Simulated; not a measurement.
# SnSe3: the cost of one run

Program: an electronic-structure code. Level of theory: DFT PBE, scalar-relativistic, plane waves, PAW. These are calculated values, not measurements.

## 1. The structure to begin with

It takes space group I4/mmm (No. 139, tetragonal). Conventional cell: a = 3.913 Å, b = 3.913 Å, c = 14.158 Å, α = 90.00°, β = 90.00°, γ = 90.00°. Sn (site symmetry 4/mmm) has 4 Se at 2.77 Å in its first shell of neighbours. Se (site symmetry -4m2) has 4 Se at 2.77 Å in its first shell of neighbours. Around Se (site symmetry 4/mmm) lie 4 Sn at 2.77 Å.

Structure file:

```cif
data_structure
_symmetry_space_group_name_H-M 'I4/mmm'
_symmetry_Int_Tables_number 139
_cell_length_a 3.9128
_cell_length_b 3.9128
_cell_length_c 14.1581
_cell_angle_alpha 90.000
_cell_angle_beta 90.000
_cell_angle_gamma 90.000
_cell_volume 216.76
loop_
_atom_site_label
_atom_site_type_symbol
_atom_site_symmetry_multiplicity
_atom_site_Wyckoff_symbol
_atom_site_fract_x
_atom_site_fract_y
_atom_site_fract_z
_atom_site_occupancy
Sn1 Sn 2 a 0.00000 0.00000 0.00000 1
Se1 Se 4 d 0.00000 0.50000 0.25000 1
Se2 Se 2 b 0.50000 0.50000 0.00000 1
```

It is the end of an earlier relaxation with the same method, from a database cell with other species swapped in; it is a trial structure. At a tolerance of 0.05 Å it has space group I4/mmm (No. 139); it has 27.10 Å³/atom, an uncorrected energy of +0.06 eV/atom over the elements.

## 2. Bands, states and charges

Input file input.yaml:

```yaml
crystal:
  lattice:
    - [-1.9564138983, 1.9564138983, 7.0790716507]
    - [1.9564138983, -1.9564138983, 7.0790716507]
    - [1.9564138983, 1.9564138983, -7.0790716507]
  atoms:
    - { symbol: Sn, position: [0.0, 0.0, 0.0] }
    - { symbol: Se, position: [0.75, 0.25, 0.5] }
    - { symbol: Se, position: [0.25, 0.75, 0.5] }
    - { symbol: Se, position: [0.5, 0.5, 0.0] }
basis:
  ecutwfc: 420
kpoints:
  mp_grid: { grid: [16, 16, 16] }
  band_path:
    path:
      - [[0.0, 0.0, 0.0], [0.0, 0.0, 0.5], [0.25, 0.25, 0.25], [0.0, 0.5, 0.0], [0.0, 0.0, 0.0], [0.5, 0.5, -0.5], [0.26909453, 0.73090547, -0.26909453]]
      - [[-0.26909453, 0.26909453, 0.26909453], [0.0, 0.0, 0.0]]
      - [[0.0, 0.0, 0.5], [-0.03818905, 0.03818905, 0.5]]
      - [[0.5, 0.5, -0.03818905], [0.5, 0.5, -0.5]]
    npoints: 14
hamiltonian:
  xc: pbe
scf:
  occupations: { method: gaussian, width: 0.1 }
  n_extra_bands: 10
output:
  forces: true
  stress: true
  eigenvalues: true
  populations: true
  dos: { projected: true, de: 0.02, nscf_kmesh: { grid: [20, 20, 20] } }
  bader: true
  write_density: true
  write_potential: true
  elf: true
  volumetric_format: npy
```

Started as:

```bash
> dft run input.yaml --threads 1 --pin off --max-ram 2560MiB --backend cpu --events-out ev --progress --plain --runs-dir out
```

What time and memory should one allow on 1 thread of Arm Neoverse V1, shared host?

About 5.1 min, with a peak of 1.8 GiB.
